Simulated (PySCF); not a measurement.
# Ra: excitation energy in aug-cc-pVTZ-X2C

Aim: the excitation energy of radium from differences of total energies, at each level of theory, and how far each lands from the tabulated value where there is one.

Method: unrestricted determinants in a Gaussian basis, no spin-orbit coupling in the energies. Code: PySCF 2.14.0.

## (1) What is computed

```
Element                                   : radium (Z = 88)
Basis                                     : aug-cc-pVTZ-X2C (10s9p7d4f, 100 functions)
Hamiltonian                               : the spin-free X2C one-electron Hamiltonian (Gaussian nucleus)
State 1                                   : Ra: [Rn] 7p2, high-spin 3P determinant (an excited configuration)
Needed too, but not shown                 : Ra [Rn] 7s2 (1S)
Methods                                   : UHF, LDA, PBE, PBE0, r2SCAN, B3LYP, r2SCAN0, MP2
Core shells frozen in the correlated runs : valence: [Rn] (for Ra)
```

The outer shells:

Ra [Rn] 7p2
```
[Rn] core
7p [↑ ][↑ ][  ]
```

One driver process ran all states and methods and kept the integrals in memory. Each run is shown as the PySCF script that is equivalent to it; the logs are those of the runs themselves. The driver starts from symmetry-adapted Hartree-Fock orbitals, holds the occupation by maximum overlap and uses a logarithmic radial grid for functionals, so a plain start would take other cycles.

The integrals over 100 functions and the set-up took 61 s of CPU time.

## (2) Ra [Rn] 7p2, method by method

**UHF**

Contents of input.py:

```python
from pyscf import gto, scf, dft, mp, cc
import basis_set_exchange as bse
mol = gto.M(atom="Ra 0 0 0", charge=0, spin=2, symmetry="D2h",
            basis=gto.basis.parse(bse.get_basis("aug-cc-pVTZ-X2C", elements=["Ra"], fmt="nwchem")),
            nucmod="G")
mf = scf.UHF(mol).sfx2c1e()
mf.irrep_nelec = {'Ag': (12, 12), 'B1g': (3, 3), 'B2g': (3, 3), 'B3g': (3, 3), 'Au': (1, 1), 'B1u': (8, 7), 'B2u': (8, 7), 'B3u': (7, 7)}
mf.kernel()
```

The log of the run:

```text
damping factor = 0
level_shift factor = 0
DIIS = <class 'pyscf.scf.diis.CDIIS'>
diis_start_cycle = 1
diis_space = 10
diis_damp = 0
SCF conv_tol = 1e-09
SCF conv_tol_grad = None
number electrons alpha = 45  beta = 43
cycle= 1 E= -24971.5826203923  delta_E= -0.000113  |g|= 0.00177  |ddm|= 0.0161
cycle= 2 E= -24971.5826231237  delta_E= -2.73e-06  |g|= 0.000398  |ddm|= 0.00386
cycle= 3 E= -24971.5826233812  delta_E= -2.58e-07  |g|= 7.81e-05  |ddm|= 0.00147
cycle= 4 E= -24971.5826234055  delta_E= -2.43e-08  |g|= 1.22e-05  |ddm|= 0.000597
cycle= 5 E= -24971.5826234064  delta_E= -9.6e-10  |g|= 3.28e-06  |ddm|= 0.000187
converged SCF energy = -24971.5826234064  <S^2> = 2.0000431  2S+1 = 3.0000287
```

CPU time 7.9 s on a shared host, the integrals not counted.

Orbital energies by shell (radii are means over both spins):

```csv
shell,electrons,mean orbital energy (eV),spread (eV),rms radius (bohr)
1s α,1,-104490.4,0,0.0163
1s β,1,-104490.4,0,0.0163
2s α,1,-19373.7,0,0.0661
2s β,1,-19373.7,0,0.0661
2p α,3,-16441.7,0.003,0.0617
2p β,3,-16441.7,0.005,0.0617
3s α,1,-4888.6,0,0.168
3s β,1,-4888.6,0,0.168
3p α,3,-4049.4,0.002,0.173
3p β,3,-4049.4,0.012,0.173
3d α,5,-3216.3,0.007,0.158
3d β,5,-3216.3,0.011,0.158
4s α,1,-1245.1,0,0.365
4s β,1,-1245.1,0,0.365
4p α,3,-964.68,0.008,0.391
4p β,3,-964.67,0.025,0.391
4d α,5,-646.77,0.019,0.411
4d β,5,-646.76,0.025,0.411
4f α,7,-307.36,0.022,0.420
4f β,7,-307.35,0.027,0.420
5s α,1,-274.70,0,0.779
5s β,1,-274.66,0,0.779
5p α,3,-187.72,0.010,0.874
5p β,3,-187.69,0.049,0.874
5d α,5,-84.001,0.036,1.06
5d β,5,-83.971,0.060,1.06
6s α,1,-46.683,0,1.81
6s β,1,-46.526,0,1.81
6p α,3,-24.489,0.035,2.19
6p β,3,-24.356,0.192,2.19
7p α,2,-3.310,0,6.99
```

⟨S²⟩ = 2.000, ⟨L²⟩ = 2.00.

Spin-orbit constants on these orbitals (cm⁻¹; bare nucleus, screened nucleus, mean field): 7p 1388, 1357, n/a. To first order in LS coupling the lowest level has J = 0 and lies 0.168 eV below the centre of the term.

Spin-orbit coupling is strong in this species (close to jj coupling), so the high-spin LS determinant is a model state, not a physical level.

**LDA**

input.py differs from the last one in:

```diff
@@ -5,3 +5,3 @@
             nucmod="G")
-mf = scf.UHF(mol).sfx2c1e()
+mf = dft.UKS(mol, xc="LDA,VWN").sfx2c1e()
 mf.irrep_nelec = {'Ag': (12, 12), 'B1g': (3, 3), 'B2g': (3, 3), 'B3g': (3, 3), 'Au': (1, 1), 'B1u': (8, 7), 'B2u': (8, 7), 'B3u': (7, 7)}
```

The log of the run:

```text
damping factor = 0
level_shift factor = 0
DIIS = <class 'pyscf.scf.diis.CDIIS'>
diis_start_cycle = 1
diis_space = 10
diis_damp = 0
SCF conv_tol = 1e-09
SCF conv_tol_grad = None
number electrons alpha = 45  beta = 43
XC functionals = LDA,VWN
    P. A. M. Dirac.,  Math. Proc. Cambridge Philos. Soc. 26, 376 (1930)
    F. Bloch.,  Z. Phys. 57, 545 (1929)
    S. H. Vosko, L. Wilk, and M. Nusair.,  Can. J. Phys. 58, 1200 (1980)
cycle= 1 E= -24964.0182990817  delta_E= -0.00774  |g|= 0.0185  |ddm|= 1.26
cycle= 2 E= -24964.0185492052  delta_E= -0.00025  |g|= 0.01  |ddm|= 0.249
cycle= 3 E= -24964.0186144676  delta_E= -6.53e-05  |g|= 0.000323  |ddm|= 0.0785
cycle= 4 E= -24964.018614604  delta_E= -1.36e-07  |g|= 1.5e-05  |ddm|= 0.00377
cycle= 5 E= -24964.018614605  delta_E= -9.75e-10  |g|= 4.08e-06  |ddm|= 0.000173
converged SCF energy = -24964.018614605  <S^2> = 2.0000626  2S+1 = 3.0000418
```

It used 1.7 s of CPU time after the integrals (shared host).

**PBE**

input.py differs from the last one in:

```diff
@@ -5,3 +5,3 @@
             nucmod="G")
-mf = dft.UKS(mol, xc="LDA,VWN").sfx2c1e()
+mf = dft.UKS(mol, xc="PBE").sfx2c1e()
 mf.irrep_nelec = {'Ag': (12, 12), 'B1g': (3, 3), 'B2g': (3, 3), 'B3g': (3, 3), 'Au': (1, 1), 'B1u': (8, 7), 'B2u': (8, 7), 'B3u': (7, 7)}
```

The log of the run:

```text
damping factor = 0
level_shift factor = 0
DIIS = <class 'pyscf.scf.diis.CDIIS'>
diis_start_cycle = 1
diis_space = 10
diis_damp = 0
SCF conv_tol = 1e-09
SCF conv_tol_grad = None
number electrons alpha = 45  beta = 43
XC functionals = PBE
    J. P. Perdew, K. Burke, and M. Ernzerhof.,  Phys. Rev. Lett. 77, 3865 (1996)
    J. P. Perdew, K. Burke, and M. Ernzerhof.,  Phys. Rev. Lett. 78, 1396 (1997)
    J. P. Perdew, K. Burke, and M. Ernzerhof.,  Phys. Rev. Lett. 77, 3865 (1996)
    J. P. Perdew, K. Burke, and M. Ernzerhof.,  Phys. Rev. Lett. 78, 1396 (1997)
cycle= 1 E= -24978.6563248529  delta_E= -0.00636  |g|= 0.0156  |ddm|= 0.983
cycle= 2 E= -24978.6564826808  delta_E= -0.000158  |g|= 0.00733  |ddm|= 0.153
cycle= 3 E= -24978.6565134388  delta_E= -3.08e-05  |g|= 0.000314  |ddm|= 0.0567
cycle= 4 E= -24978.6565139316  delta_E= -4.93e-07  |g|= 7.22e-05  |ddm|= 0.00704
cycle= 5 E= -24978.6565139575  delta_E= -2.59e-08  |g|= 1e-05  |ddm|= 0.00147
cycle= 6 E= -24978.6565139577  delta_E= -2.8e-10  |g|= 1.32e-06  |ddm|= 9.62e-05
converged SCF energy = -24978.6565139577  <S^2> = 2.0000127  2S+1 = 3.0000085
```

CPU time 3.9 s on a shared host, the integrals not counted.

**PBE0**

input.py differs from the last one in:

```diff
@@ -5,3 +5,3 @@
             nucmod="G")
-mf = dft.UKS(mol, xc="PBE").sfx2c1e()
+mf = dft.UKS(mol, xc="PBE0").sfx2c1e()
 mf.irrep_nelec = {'Ag': (12, 12), 'B1g': (3, 3), 'B2g': (3, 3), 'B3g': (3, 3), 'Au': (1, 1), 'B1u': (8, 7), 'B2u': (8, 7), 'B3u': (7, 7)}
```

The log of the run:

```text
damping factor = 0
level_shift factor = 0
DIIS = <class 'pyscf.scf.diis.CDIIS'>
diis_start_cycle = 1
diis_space = 10
diis_damp = 0
SCF conv_tol = 1e-09
SCF conv_tol_grad = None
number electrons alpha = 45  beta = 43
XC functionals = PBE0
    C. Adamo and V. Barone.,  J. Chem. Phys. 110, 6158 (1999)
    M. Ernzerhof and G. E. Scuseria.,  J. Chem. Phys. 110, 5029 (1999)
cycle= 1 E= -24978.2321667507  delta_E= -0.00402  |g|= 0.0121  |ddm|= 0.687
cycle= 2 E= -24978.2323113302  delta_E= -0.000145  |g|= 0.00372  |ddm|= 0.126
cycle= 3 E= -24978.2323221038  delta_E= -1.08e-05  |g|= 0.000501  |ddm|= 0.0261
cycle= 4 E= -24978.232323336  delta_E= -1.23e-06  |g|= 6.92e-05  |ddm|= 0.00635
cycle= 5 E= -24978.2323233689  delta_E= -3.29e-08  |g|= 1.39e-05  |ddm|= 0.00123
cycle= 6 E= -24978.2323233703  delta_E= -1.43e-09  |g|= 1.91e-06  |ddm|= 0.000342
cycle= 7 E= -24978.2323233703  delta_E= -7.28e-12  |g|= 2.72e-07  |ddm|= 3.92e-05
converged SCF energy = -24978.2323233703  <S^2> = 2.0000175  2S+1 = 3.0000116
```

It used 5.2 s of CPU time after the integrals (shared host).

**r2SCAN**

input.py differs from the last one in:

```diff
@@ -5,3 +5,3 @@
             nucmod="G")
-mf = dft.UKS(mol, xc="PBE0").sfx2c1e()
+mf = dft.UKS(mol, xc="R2SCAN").sfx2c1e()
 mf.irrep_nelec = {'Ag': (12, 12), 'B1g': (3, 3), 'B2g': (3, 3), 'B3g': (3, 3), 'Au': (1, 1), 'B1u': (8, 7), 'B2u': (8, 7), 'B3u': (7, 7)}
```

The log of the run:

```text
damping factor = 0
level_shift factor = 0
DIIS = <class 'pyscf.scf.diis.CDIIS'>
diis_start_cycle = 1
diis_space = 10
diis_damp = 0
SCF conv_tol = 1e-09
SCF conv_tol_grad = None
number electrons alpha = 45  beta = 43
XC functionals = R2SCAN
    J. W. Furness, A. D. Kaplan, J. Ning, J. P. Perdew, and J. Sun.,  J. Phys. Chem. Lett. 11, 8208-8215 (2020)
    J. W. Furness, A. D. Kaplan, J. Ning, J. P. Perdew, and J. Sun.,  J. Phys. Chem. Lett. 11, 9248-9248 (2020)
    J. W. Furness, A. D. Kaplan, J. Ning, J. P. Perdew, and J. Sun.,  J. Phys. Chem. Lett. 11, 8208-8215 (2020)
    J. W. Furness, A. D. Kaplan, J. Ning, J. P. Perdew, and J. Sun.,  J. Phys. Chem. Lett. 11, 9248-9248 (2020)
cycle= 1 E= -24978.3370797824  delta_E= -0.00421  |g|= 0.00808  |ddm|= 0.645
cycle= 2 E= -24978.3371440288  delta_E= -6.42e-05  |g|= 0.00319  |ddm|= 0.113
cycle= 3 E= -24978.3371504188  delta_E= -6.39e-06  |g|= 0.0003  |ddm|= 0.0215
cycle= 4 E= -24978.337150767  delta_E= -3.48e-07  |g|= 7.28e-05  |ddm|= 0.00322
cycle= 5 E= -24978.337150803  delta_E= -3.59e-08  |g|= 7.46e-06  |ddm|= 0.000923
cycle= 6 E= -24978.3371508031  delta_E= -1.64e-10  |g|= 1.43e-06  |ddm|= 0.000209
converged SCF energy = -24978.3371508031  <S^2> = 2.0001155  2S+1 = 3.000077
```

It used 8.5 s of CPU time after the integrals (shared host).

**B3LYP**

input.py differs from the last one in:

```diff
@@ -5,3 +5,3 @@
             nucmod="G")
-mf = dft.UKS(mol, xc="R2SCAN").sfx2c1e()
+mf = dft.UKS(mol, xc="B3LYP").sfx2c1e()
 mf.irrep_nelec = {'Ag': (12, 12), 'B1g': (3, 3), 'B2g': (3, 3), 'B3g': (3, 3), 'Au': (1, 1), 'B1u': (8, 7), 'B2u': (8, 7), 'B3u': (7, 7)}
```

The log of the run:

```text
damping factor = 0
level_shift factor = 0
DIIS = <class 'pyscf.scf.diis.CDIIS'>
diis_start_cycle = 1
diis_space = 10
diis_damp = 0
SCF conv_tol = 1e-09
SCF conv_tol_grad = None
number electrons alpha = 45  beta = 43
XC functionals = B3LYP
    P. J. Stephens, F. J. Devlin, C. F. Chabalowski, and M. J. Frisch.,  J. Phys. Chem. 98, 11623 (1994)
cycle= 1 E= -24978.7733906069  delta_E= -0.00493  |g|= 0.0106  |ddm|= 0.841
cycle= 2 E= -24978.7734797749  delta_E= -8.92e-05  |g|= 0.00378  |ddm|= 0.0958
cycle= 3 E= -24978.7734877442  delta_E= -7.97e-06  |g|= 0.000277  |ddm|= 0.0273
cycle= 4 E= -24978.7734881004  delta_E= -3.56e-07  |g|= 5.61e-05  |ddm|= 0.00209
cycle= 5 E= -24978.7734881238  delta_E= -2.34e-08  |g|= 1.04e-05  |ddm|= 0.000448
cycle= 6 E= -24978.7734881244  delta_E= -6.69e-10  |g|= 1.18e-06  |ddm|= 0.000104
converged SCF energy = -24978.7734881244  <S^2> = 2.0000305  2S+1 = 3.0000203
```

CPU time 6.9 s on a shared host, the integrals not counted.

**r2SCAN0**

input.py differs from the last one in:

```diff
@@ -5,3 +5,3 @@
             nucmod="G")
-mf = dft.UKS(mol, xc="B3LYP").sfx2c1e()
+mf = dft.UKS(mol, xc="HYB_MGGA_XC_R2SCAN0").sfx2c1e()
 mf.irrep_nelec = {'Ag': (12, 12), 'B1g': (3, 3), 'B2g': (3, 3), 'B3g': (3, 3), 'Au': (1, 1), 'B1u': (8, 7), 'B2u': (8, 7), 'B3u': (7, 7)}
```

The log of the run:

```text
damping factor = 0
level_shift factor = 0
DIIS = <class 'pyscf.scf.diis.CDIIS'>
diis_start_cycle = 1
diis_space = 10
diis_damp = 0
SCF conv_tol = 1e-09
SCF conv_tol_grad = None
number electrons alpha = 45  beta = 43
XC functionals = HYB_MGGA_XC_R2SCAN0
    M. Bursch, H. Neugebauer, S. Ehlert, and S. Grimme.,  J. Chem. Phys. 156, 134105 (2022)
cycle= 1 E= -24978.0100005664  delta_E= -0.00295  |g|= 0.00755  |ddm|= 0.511
cycle= 2 E= -24978.010061871  delta_E= -6.13e-05  |g|= 0.00227  |ddm|= 0.0882
cycle= 3 E= -24978.0100659254  delta_E= -4.05e-06  |g|= 0.000303  |ddm|= 0.0153
cycle= 4 E= -24978.0100663656  delta_E= -4.4e-07  |g|= 5.36e-05  |ddm|= 0.00559
cycle= 5 E= -24978.0100663848  delta_E= -1.92e-08  |g|= 8.7e-06  |ddm|= 0.000877
cycle= 6 E= -24978.0100663853  delta_E= -5.2e-10  |g|= 1.13e-06  |ddm|= 0.000116
converged SCF energy = -24978.0100663853  <S^2> = 2.0001079  2S+1 = 3.0000719
```

It used 13 s of CPU time after the integrals (shared host).

**MP2 (valence)**

input.py differs from the last one in:

```diff
@@ -5,4 +5,5 @@
             nucmod="G")
-mf = dft.UKS(mol, xc="HYB_MGGA_XC_R2SCAN0").sfx2c1e()
+mf = scf.UHF(mol).sfx2c1e()
 mf.irrep_nelec = {'Ag': (12, 12), 'B1g': (3, 3), 'B2g': (3, 3), 'B3g': (3, 3), 'Au': (1, 1), 'B1u': (8, 7), 'B2u': (8, 7), 'B3u': (7, 7)}
 mf.kernel()
+mp.UMP2(mf, frozen=43).kernel()
```

No log was kept for this step.

It used 0.3 s of CPU time after the integrals (shared host).

With 2 electrons correlated, the MP2 correlation energy is -0.00433 hartree (-0.00433 same spin, 0.00000 opposite spin); the SCS form gives -0.00144. Largest pairs of shells: 7p-7p -0.0043.

Radial density 4πr²ρ of Ra at UHF, without picture-change correction:

```csv
r (bohr),density,spin density
0.000283,6.64,0.000
0.000476,12.7,0.000
0.000800,23.1,0.000
0.00135,41.1,0.000
0.00226,68.5,0.000
0.00381,103,0.000
0.00641,130,0.000
0.0108,127,0.001
0.0181,110,0.001
0.0305,143,0.002
0.0513,166,0.001
0.0863,135,0.002
0.145,153,0.002
0.244,98.4,0.006
0.410,86.2,0.000
0.690,34.3,0.019
1.16,14.7,0.017
1.95,5.80,0.040
3.29,0.805,0.071
5.53,0.405,0.400
9.30,0.135,0.135
15.6,0.00258,0.003
```

## (3) The energy differences

Excitation energy: Ra [Rn] 7s2 (1S) → Ra [Rn] 7p2 (3P).

```csv
method,value (eV)
UHF,3.844
LDA,4.614
PBE,4.258
PBE0,4.261
r2SCAN,3.936
B3LYP,4.565
r2SCAN0,4.130
MP2 (valence),4.151
SCS-MP2 (valence),4.314
```

Spin-orbit coupling is strong in these open shells (close to jj coupling). The scalar numbers leave it out, so it can dominate the gap to the real levels.

The differences also use runs on Ra [Rn] 7s2 (1S), which are not shown here.

## (4) What came out

| quantity | value |
| --- | --- |
| excitation energy, Ra → [Rn] 7p2 | UHF 3.844, MP2 (valence) 4.151 eV |

**Reading.** The methods span 0.770 eV, from UHF (3.844) to LDA (4.614). No reference value is at hand in this session. All values hold for this basis alone; no basis-set limit was taken.
